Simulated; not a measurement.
# RbIO3 and its elements: formation energy from the elements

The task is a formation energy from the elements, for RbIO3 and its elements.

The COD entry's cell or inner coordinates are ideal or old and differ from later refinements, so a difference from it is no clean test against experiment.

Computed with the Python package of the program. Level of theory: DFT LDA, plane waves, PAW.

## Step 1: The structure

RbIO3 R3m: The structure is trigonal, space group R3m (No. 160). The conventional cell has a = 6.375 Å, b = 6.375 Å, c = 7.866 Å, α = 90.00°, β = 90.00°, γ = 120.00°. Rb (site symmetry 3m) has 12 O at 3.09 to 3.36 Å as nearest neighbours. Around I (site symmetry 3m) lie 3 O at 1.82 Å. O (site symmetry m) is surrounded by 1 I at 1.82 Å.

Rb Im-3m: Symmetry: Im-3m, No. 229, cubic system. Conventional cell: a = 5.605 Å, b = 5.605 Å, c = 5.605 Å, α = 90.00°, β = 90.00°, γ = 90.00°.

I Cmce: It takes space group Cmce (No. 64, orthorhombic). The conventional cell has a = 7.270 Å, b = 4.790 Å, c = 9.793 Å, α = 90.00°, β = 90.00°, γ = 90.00°. I (site symmetry m) is surrounded by 1 I at 2.68 Å.

O in a box: It takes space group Pmmm (No. 47, orthorhombic). The conventional cell has a = 9.000 Å, b = 9.500 Å, c = 10.000 Å, α = 90.00°, β = 90.00°, γ = 90.00°. O (site symmetry mm2) has 1 O at 1.23 Å as nearest neighbours.

rbio3_rbio3.extxyz, read by the script:

```xyz
5
Lattice="3.18772893 1.84043615 2.62211072 -3.18772893 1.84043615 2.62211072 0.0 -3.68087231 2.62211072" Properties=species:S:1:pos:R:3 pbc="T T T"
Rb   -0.00000000   -0.00000000    4.05621872
I    -0.00000000   -0.00000000    0.00826122
O    -1.80237088    1.04059931    1.76994270
O    -0.00000000   -2.08119863    1.76994270
O     1.80237088    1.04059931    1.76994270
```

The script reads rbio3_rb.cif:

```cif
data_Rb
_cell_length_a 4.854072
_cell_length_b 4.854072
_cell_length_c 4.854072
_cell_angle_alpha 109.47122
_cell_angle_beta 109.47122
_cell_angle_gamma 109.47122
_symmetry_space_group_name_H-M 'P 1'
_symmetry_Int_Tables_number 1
loop_
_symmetry_equiv_pos_as_xyz
'x, y, z'
loop_
_atom_site_label
_atom_site_type_symbol
_atom_site_fract_x
_atom_site_fract_y
_atom_site_fract_z
Rb1 Rb    0.000000    0.000000    0.000000
```

The script reads rbio3_i.xyz:

```xyz
4
Lattice="3.635035 -2.39502 0.0 3.635035 2.39502 0.0 0.0 0.0 9.79344" Properties=species:S:1:pos:R:3 pbc="T T T"
I     3.63503500   -1.67986703    8.66131834
I     3.63503500    0.71515297    6.02884166
I     3.63503500    1.67986703    1.13212166
I     3.63503500   -0.71515297    3.76459834
```

rbio3_o2.xyz, read by the script:

```xyz
2
Lattice="9.0 0.0 0.0 0.0 9.5 0.0 0.0 0.0 10.0" Properties=species:S:1:pos:R:3:initial_magmoms:R:1 pbc="T T T"
O     4.50000000    4.75000000    4.38500000  1.00
O     4.50000000    4.75000000    5.61500000  1.00
```

## Step 2: The script

rbio3_formation.py

```python
# -*- coding: utf-8 -*-
'''Is RbIO3 bound against its elements, after relaxing cells and atoms.'''

from collections import Counter
import warnings

import dft
from ase.io import read
import numpy as np

POLARISED = {'O2'}

GASES = {'O2'}


def solve(name, crystal):
    calc = (
        crystal.calculation()
        .functional('LDA')
        .basis(320, density_ratio=6)
        .mixing('broyden')
        .scf(extra_bands=12, algorithm='density_mixing')
        .kpoints(spacing=0.26)
        .occupations('fermi_dirac', width=0.02)
        .stress()
    )
    if name in POLARISED:
        calc = calc.spin('collinear')
    if name in GASES:
        return calc.kpoints(1, 1, 1).relax(force_tolerance=0.03, max_steps=60).run()
    calc = calc.relax(force_tolerance=0.03, max_steps=60, cell=True)
    return calc.run()


def counts(outcome):
    return Counter(site.symbol for site in outcome.lattice.sites)

def formation_energy(outcome, mu):
    n = counts(outcome)
    return (outcome.report['energy_sigma0_ev'] - sum(k * mu[element] for element, k in n.items())) / sum(n.values())


def volume_per_atom(outcome):
    return abs(np.linalg.det(outcome.lattice.cell_ang)) / len(outcome.lattice.sites)


def main():
    warnings.simplefilter('ignore', dft.DeckWarning)

    phases = {}
    rbio3 = dft.Crystal.from_extxyz('rbio3_rbio3.extxyz')
    phases['RbIO3'] = rbio3
    atoms = read('rbio3_rb.cif')
    rb = dft.Crystal.from_ase(atoms)
    phases['Rb'] = rb
    i = dft.Crystal.from_extxyz('rbio3_i.xyz')
    phases['I'] = i
    o2 = dft.Crystal.from_extxyz('rbio3_o2.xyz')
    phases['O2'] = o2

    done = {name: solve(name, crystal) for name, crystal in phases.items()}

    # chemical potentials of the elements at zero temperature
    references = {'Rb': 'Rb', 'I': 'I', 'O': 'O2'}
    mu = {element: done[name].report['energy_sigma0_ev'] / len(done[name].lattice.sites) for element, name in references.items()}

    target = done['RbIO3']
    heat = formation_energy(target, mu)
    for element, value in mu.items():
        print(f'mu({element}) = {value:.4f} eV from {references[element]}, {volume_per_atom(done[references[element]]):.2f} A^3/atom')
    print(f'formation energy of RbIO3: {heat:.4f} eV/atom = {96.4853 * heat:.1f} kJ/mol of atoms')
    # gas references are bare DFT energies, without zero-point or fitted corrections


if __name__ == '__main__':
    main()
```

## Step 3: The input behind the calls

The engine receives this input (first run):

```yaml
crystal:
  lattice:
    - [3.18772893, 1.84043615, 2.62211072]
    - [-3.18772893, 1.84043615, 2.62211072]
    - [0.0, -3.68087231, 2.62211072]
  atoms:
    - { symbol: Rb, position: [0.5156429503827666, 0.5156429503827666, 0.515642948981895] }
    - { symbol: I, position: [0.001050199742325808, 0.001050199742325808, 0.0010501997394726807] }
    - { symbol: O, position: [0.03653259057371897, 0.6019416700715795, 0.036532590323984836] }
    - { symbol: O, position: [0.03653259002967675, 0.03653259002967675, 0.6019416709099299] }
    - { symbol: O, position: [0.6019416700715795, 0.03653259057371897, 0.036532590323984836] }
basis:
  ecutwfc: 320.0
  ecutrho_ratio: 6
kpoints:
  mp_grid:
    kspacing: 0.26
hamiltonian:
  xc: lda
scf:
  algorithm: density_mixing
  n_extra_bands: 12
  mixing:
    algorithm: broyden
  occupations:
    method: fermi_dirac
    width: 0.02
relax:
  f_tol: 0.03
  max_steps: 60
  cell: {}
output:
  stress: true
```

## Step 4: Running it

Run with:

```
> python rbio3_formation.py
```

Log:

```text
mu(Rb) = -3170.7580 eV from Rb, 77.82 A^3/atom
mu(I) = -7355.8417 eV from I, 36.85 A^3/atom
mu(O) = -552.0363 eV from O2, 427.50 A^3/atom
formation energy of RbIO3: -1.2402 eV/atom = -119.7 kJ/mol of atoms
```

Wall time 3.8 min (1 thread of Arm Neoverse V2, shared host); peak memory 0.77 GiB.

Lines on the test bed's own set-up are left out of the output.

A comment line of the script is reworded here; the code is as run.

## Step 5: What each run gave

One row for each of the 4 runs:

| run | system | space group at the end | k spacing | k mesh | spin polarised | energy (eV/atom) | from the elements (meV/atom) | pressure (GPa) | moment (μB/cell) | SCF cycles in all | CPU time (s) |
| --- | --- | --- | --- | --- | --- | --- | --- | --- | --- | --- | --- |
| 1 | RbIO3 (5 atoms) | R3m | 0.26 | not set | not set | -2437.7820 | -1240.2 | -0.01 | 0.00 | 114 | 100 |
| 2 | Rb (1 atom) | Im-3m | 0.26 | not set | not set | -3170.7580 | 0.0 | -0.02 | 0.00 | 22 | 2.9 |
| 3 | I (4 atoms) | Cmce | 0.26 | not set | not set | -7355.8417 | 0.0 | -0.02 | 0.00 | 92 | 110 |
| 4 | O (2 atoms) | Pmmm | not set | [1, 1, 1] | yes | -552.0363 | 0.0 | 0.01 | 2.00 | 37 | 11 |

Energies are extrapolated to zero smearing width, as in the script. Totals carry meaning only in balanced differences at one level of theory.

## Step 6: The relaxation of run 2, step by step

Step by step:

| step | energy from step 1 (eV/cell) | largest force component (eV/Å) | pressure (GPa) | volume (Å³) |
| --- | --- | --- | --- | --- |
| 1 | 0.0000 | 0.0000 | -0.36 | 88.04 |
| 2 | -0.0023 | 0.0000 | -0.34 | 87.03 |
| 3 | -0.0131 | 0.0000 | 0.09 | 75.68 |
| 4 | -0.0135 | 0.0000 | -0.01 | 77.82 |
| 5 | -0.0133 | 0.0000 | -0.02 | 77.82 |

Step 1 is the start. Step 5 repeats the geometry before it on a plane-wave basis chosen anew for that cell, so its energy need not be comparable with the rows above. The cutoff lies under the recommended one, as the log warns, so the cell and pressures carry a basis error.

Lengths and angles in the start's conventional setting:

|  | before | after | change |
| --- | --- | --- | --- |
| a (Å) | 5.605 | 5.379 | -4.0 % |
| b (Å) | 5.605 | 5.379 | -4.0 % |
| c (Å) | 5.605 | 5.379 | -4.0 % |
| volume (Å³/atom) | 88.04 | 77.82 | -11.6 % |
| shortest distance (Å) | 4.854 | 4.658 | -4.0 % |
| space group (0.01 Å) | Im-3m | Im-3m | same |

The run keeps the 48 symmetry operations of the start, so it could not have lowered the symmetry.

## Step 7: The relaxation of run 3, step by step

Step by step:

```csv
step,E - E(step 1) (eV/cell),largest force component (eV/Å),pressure (GPa),volume (Å³)
1,0.0000,0.6613,-0.90,170.52
2,-0.2646,0.2738,1.17,153.82
3,-0.3131,0.1299,-0.64,154.69
4,-0.3346,0.0049,-0.04,154.35
5,-0.3375,0.0057,0.04,154.05
6,-0.3384,0.0107,-0.02,153.98
7,-0.3381,0.0006,0.00,154.04
8,-0.2886,0.0012,-0.74,154.04
9,-0.3310,0.0403,0.20,148.66
10,-0.3306,0.0037,0.09,149.24
11,-0.3281,0.0154,0.05,149.68
12,-0.3266,0.0086,-0.08,149.92
13,-0.3280,0.0007,0.00,149.71
14,-0.3026,0.0011,-0.23,149.71
15,-0.3171,0.0056,0.00,147.86
16,-0.3052,0.0055,-0.07,147.86
17,-0.3087,0.0026,-0.01,147.41
18,-0.3057,0.0026,-0.02,147.41
```

Step 1 is the start. Steps 8, 14, 16, 18 each repeat the geometry before them on a plane-wave basis chosen anew, so the energy can jump there without any move. The walk judges its steps with a correction for the finite basis (Pulay term) that this column leaves out, so accepted steps can climb here and lower ones be refused. The cutoff lies under the recommended one, as the log warns, so the cell and pressures carry a basis error.

Lengths and angles in the start's conventional setting:

|  | before | after | change |
| --- | --- | --- | --- |
| a (Å) | 7.270 | 7.154 | -1.6 % |
| b (Å) | 4.790 | 4.337 | -9.5 % |
| c (Å) | 9.793 | 9.501 | -3.0 % |
| volume (Å³/atom) | 42.63 | 36.85 | -13.6 % |
| shortest distance (Å) | 2.678 | 2.812 | +5.0 % |
| space group (0.01 Å) | Cmce | Cmce | same |

The run keeps the 8 symmetry operations of the start, so it could not have lowered the symmetry.

## Step 8: Results

| quantity | value |
| --- | --- |
| runs compared | 4 |
| mu(O) (as printed) | -552.0363 eV from O2, 427.50 A^3/atom |
| formation energy of RbIO3 (as printed) | -1.2402 eV/atom = -119.7 kJ/mol of atoms |

**Reading.** Runs 1, 2, 3, 4: each has a cutoff under the recommended one, so what rests on them isn't a property of the system. The formation energy is -1.240 eV an atom (-119.7 kJ per mole of atoms), so RbIO3 lies below the reference phases. What to keep in mind:
- The cutoff lies under the one recommended for these potentials.
- For the metals among these cells the mesh is coarse, so their volumes and pressures are rough.
- The program warned that this SCF threshold is loose for forces or stresses.
- The compound is the structure given, not necessarily its lowest; energies are at zero temperature, with no correction for gases. Magnetic phases start from parallel moments and may not end in their lowest magnetic state. A semilocal functional's error on such energies is often 0.05 to 0.1 eV an atom, and 0.1 to 0.3 eV against gases such as O2 or F2. Whether this is the phase that is stable at ambient conditions was not tested.
